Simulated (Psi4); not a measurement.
# C2H2FSi (SMILES C#C[SiH]F) at UTPSSh/def2-SVPD

Aim: the vertical doublet–quartet gap of C2H2FSi at UTPSSh/def2-SVPD, from 2 runs. 

The results are computed with Psi4 1.11.

## (1) Starting point

C2H2FSi: 6 atoms, total charge 0, spin state doublet. SMILES: `C#C[SiH]F`. The shape is that of a PBE0-D4/def2-TZVP optimisation.

Bond lengths: C1–C2 1.209 Å, C2–Si3 1.806 Å, Si3–F4 1.599 Å, C1–H5 1.066 Å, Si3–H6 1.485 Å. Angles: C1–C2–Si3 173.2°, C2–Si3–F4 109.8°, C2–C1–H5 179.1°, C2–Si3–H6 111.2°, F4–Si3–H6 108.3°.

## (2) Energy and forces at UTPSSh/def2-SVPD

File run.py:

```python
import numpy as np
from ase.calculators.psi4 import Psi4
from ase import Atoms

a = Atoms(['C', 'C', 'Si', 'F', 'H', 'H'], positions=[
    [0.118100, -0.680000, -1.605700],
    [0.120400, -0.213700, -0.490100],
    [0.338300, 0.466700, 1.168800],
    [-0.478000, -0.412300, 2.226800],
    [0.100300, -1.089200, -2.590300],
    [-0.157100, 1.864400, 1.244300],
])
calc = Psi4(atoms=a, method='tpssh', basis='def2-SVPD', memory='2200MB', num_threads=1, charge=0, multiplicity=2, label='c2h2fsi', reference='uks')
calc.psi4.set_options({'puream': True, 'e_convergence': 1e-09, 'd_convergence': 1e-08, 'scf_type': 'pk', 'dft_radial_points': 99, 'dft_spherical_points': 590, 'maxiter': 100})
a.calc = calc

forces = a.get_forces()
print(f'energy: {a.get_potential_energy():.6f} eV')
print('forces / eV A^-1')
print(np.round(forces, 5))
```

Started as:

```sh
$ python run.py
```

c2h2fsi.dat:

```text
[...]
  Running in c1 symmetry.
[...]
  Nuclear repulsion =  130.576000701221830
[...]
  Multiplicity = 2
[...]
  Nalpha       = 19
  Nbeta        = 18
[...]
    Number of basis functions: 103
[...]
   @UKS iter   1:  -466.19374004163421   -3.04899e-01   6.94791e-03 DIIS/ADIIS
[...]
   @UKS iter  17:  -466.49316479818560   -9.09495e-13   1.97191e-09 DIIS
[...]
   @S^2 Observed:                7.543354854E-01
[...]
    Orbital Energies [Eh]
    ---------------------
    Alpha Occupied:
       1A    -66.047675     2A    -24.619204     3A    -10.156765
       4A    -10.132922     5A     -5.279661     6A     -3.633693
       7A     -3.632177     8A     -3.628672     9A     -1.156479
      10A     -0.741213    11A     -0.577711    12A     -0.526044
      13A     -0.460891    14A     -0.441048    15A     -0.430323
      16A     -0.369061    17A     -0.310053    18A     -0.299788
      19A     -0.217591
    Alpha Virtual:
      20A     -0.049580    21A     -0.020054    22A      0.023536
      23A      0.039175    24A      0.046693    25A      0.050431
[...]
  @UKS Final Energy:  -466.49316479818560
   => Energetics <=
    Nuclear Repulsion Energy =            130.5760007012218296
    One-Electron Energy =                -902.6353738413431529
    Two-Electron Energy =                 344.3434088569453024
    DFT Exchange-Correlation Energy =     -38.7772005150095609
    Empirical Dispersion Energy =           0.0000000000000000
    VV10 Nonlocal Energy =                  0.0000000000000000
    Total Energy =                       -466.4931647981856031
  UHF NO Occupations:
  HONO-2 :   17  A 1.9997048
  HONO-1 :   18  A 1.9983728
[...]
 Multipole Moments:
 ------------------------------------------------------------------------------------
     Multipole            Electronic (a.u.)      Nuclear  (a.u.)        Total (a.u.)
 ------------------------------------------------------------------------------------
 L = 1.  Multiply by 2.5417464519 to convert [e a0] to [Debye]
 Dipole X            :         -0.1493248            0.3634083            0.2140834
 Dipole Y            :         -1.0512983            1.1874886            0.1361903
 Dipole Z            :          3.3456430           -3.9704923           -0.6248493
 Magnitude           :                                                    0.6744006
[...]
  -Total Gradient:
     Atom            X                  Y                   Z
    ------   -----------------  -----------------  -----------------
       1       -0.000195268603     0.008779158655     0.021185305579
       2        0.000606369396    -0.008782120555    -0.021272620339
       3       -0.017672737342    -0.018505386959     0.016204445204
       4        0.016443757762     0.017108655003    -0.021148633631
       5        0.000215201942     0.002289381078     0.005460559303
       6        0.000622731547    -0.000889517518    -0.000445661468
[...]
```

The script printed:

```text
energy: -12693.925585 eV
forces / eV A^-1
[[ 0.01004 -0.45144 -1.08939]
 [-0.03118  0.45159  1.09388]
 [ 0.90877  0.95159 -0.83327]
 [-0.84557 -0.87976  1.08751]
 [-0.01107 -0.11772 -0.28079]
 [-0.03202  0.04574  0.02292]]
```

It took 3.9 min on 1 thread of Intel Xeon Platinum 8175M at 2.50GHz (Skylake/Cascade Lake), shared host; peak memory 0.98 GiB.

## (3) The quartet, same level

File calc.py:

```python
import psi4

psi4.set_memory('2200 MB')
psi4.set_num_threads(1)
psi4.set_output_file('output.dat', False)

geom = psi4.geometry("""
0 4
C      0.22317666    -1.28501376    -3.03433324
C      0.22752303    -0.40383447    -0.92615477
Si     0.63929435     0.88193518     2.20871189
F     -0.90328909    -0.77913408     4.20804213
H      0.18953953    -2.05828969    -4.89495758
H     -0.29687597     3.52320539     2.35138622
units bohr
symmetry c1
no_reorient
no_com
""")

psi4.set_options({
    'reference': 'uks',
    'puream': True,
    'e_convergence': 1e-09,
    'd_convergence': 1e-08,
    'scf_type': 'pk',
    'dft_radial_points': 99,
    'dft_spherical_points': 590,
    'maxiter': 100,
})

e_tot, wfn = psi4.gradient("tpssh/def2-SVPD", return_wfn=True)
psi4.oeprop(wfn, "DIPOLE", "LOWDIN_CHARGES", "MULLIKEN_CHARGES")
print('gradient / Eh bohr^-1')
print(e_tot.np.round(6))
print(f'energy = {wfn.energy():.10f} Eh')
```

Started as:

```sh
$ python calc.py
```

output.dat (excerpt; [...] marks lines left out):

```text
[...]
  Running in c1 symmetry.
[...]
  Nuclear repulsion =  130.576000817599237
[...]
  Multiplicity = 4
[...]
  Nalpha       = 20
  Nbeta        = 17
[...]
    Number of basis functions: 103
[...]
   @UKS iter   1:  -465.67427304313833    2.14568e-01   9.01320e-03 ADIIS/DIIS
[...]
   @UKS iter  21:  -466.31352568951087   -2.27374e-12   9.35518e-09 DIIS
[...]
   @S^2 Observed:                3.761021651E+00
[...]
  @UKS Final Energy:  -466.31352568951087
   => Energetics <=
    Nuclear Repulsion Energy =            130.5760008175992368
    One-Electron Energy =                -902.3338691529897915
    Two-Electron Energy =                 344.2575720713519445
    DFT Exchange-Correlation Energy =     -38.8132294254723078
    Empirical Dispersion Energy =           0.0000000000000000
    VV10 Nonlocal Energy =                  0.0000000000000000
    Total Energy =                       -466.3135256895108682
  UHF NO Occupations:
  HONO-2 :   18  A 1.0000000
  HONO-1 :   19  A 1.0000000
[...]
  -Total Gradient:
     Atom            X                  Y                   Z
    ------   -----------------  -----------------  -----------------
       1        0.002602691293     0.087712576377     0.209992590158
       2       -0.005838517456    -0.092203420425    -0.214699361135
       3       -0.019831744687    -0.015177577461     0.033029093718
       4        0.021034662770     0.018408720157    -0.029791861773
       5       -0.000108972602     0.002260678484     0.004397840871
       6        0.002162005514    -0.001000621704    -0.002945338469
[...]
 Multipole Moments:
 ------------------------------------------------------------------------------------
     Multipole            Electronic (a.u.)      Nuclear  (a.u.)        Total (a.u.)
 ------------------------------------------------------------------------------------
 L = 1.  Multiply by 2.5417464519 to convert [e a0] to [Debye]
[...]
```

On the terminal:

```text
gradient / Eh bohr^-1
[[ 2.60300e-03  8.77130e-02  2.09993e-01]
 [-5.83900e-03 -9.22030e-02 -2.14699e-01]
 [-1.98320e-02 -1.51780e-02  3.30290e-02]
 [ 2.10350e-02  1.84090e-02 -2.97920e-02]
 [-1.09000e-04  2.26100e-03  4.39800e-03]
 [ 2.16200e-03 -1.00100e-03 -2.94500e-03]]
energy = -466.3135256895 Eh
```

Run time: 4.4 min. Hardware: 1 thread of Intel Xeon Platinum 8175M at 2.50GHz (Skylake/Cascade Lake), shared host; peak memory 0.98 GiB.

## (4) Results

Level: UTPSSh/def2-SVPD.

```
                                        quantity          value
                           doublet: total energy  -466.49316 Eh
                          doublet: dipole moment         1.71 D
     doublet: HOMO energy (highest over α and β)       -5.92 eV
      doublet: LUMO energy (lowest over α and β)       -3.28 eV
                                   doublet: ⟨S²⟩          0.754
               doublet: largest force on an atom     1.635 eV/Å
                           quartet: total energy  -466.31353 Eh
                          quartet: dipole moment         2.39 D
     quartet: HOMO energy (highest over α and β)       -3.46 eV
                                   quartet: ⟨S²⟩          3.761
               quartet: largest force on an atom    12.019 eV/Å
vertical energy of the quartet above the doublet       4.888 eV
```

At this shape the quartet lies 4.89 eV (113 kcal/mol) above the doublet. The largest force (doublet) is 1.63 eV/Å: the shape isn't a stationary point for this species at this level. With no_com the log's rotational constants are taken about the origin, not the centre of mass, so they aren't the molecule's. Mulliken charges (quartet) run from -0.76 on C1 to +0.81 on C2; in a basis this large or diffuse they mean little.
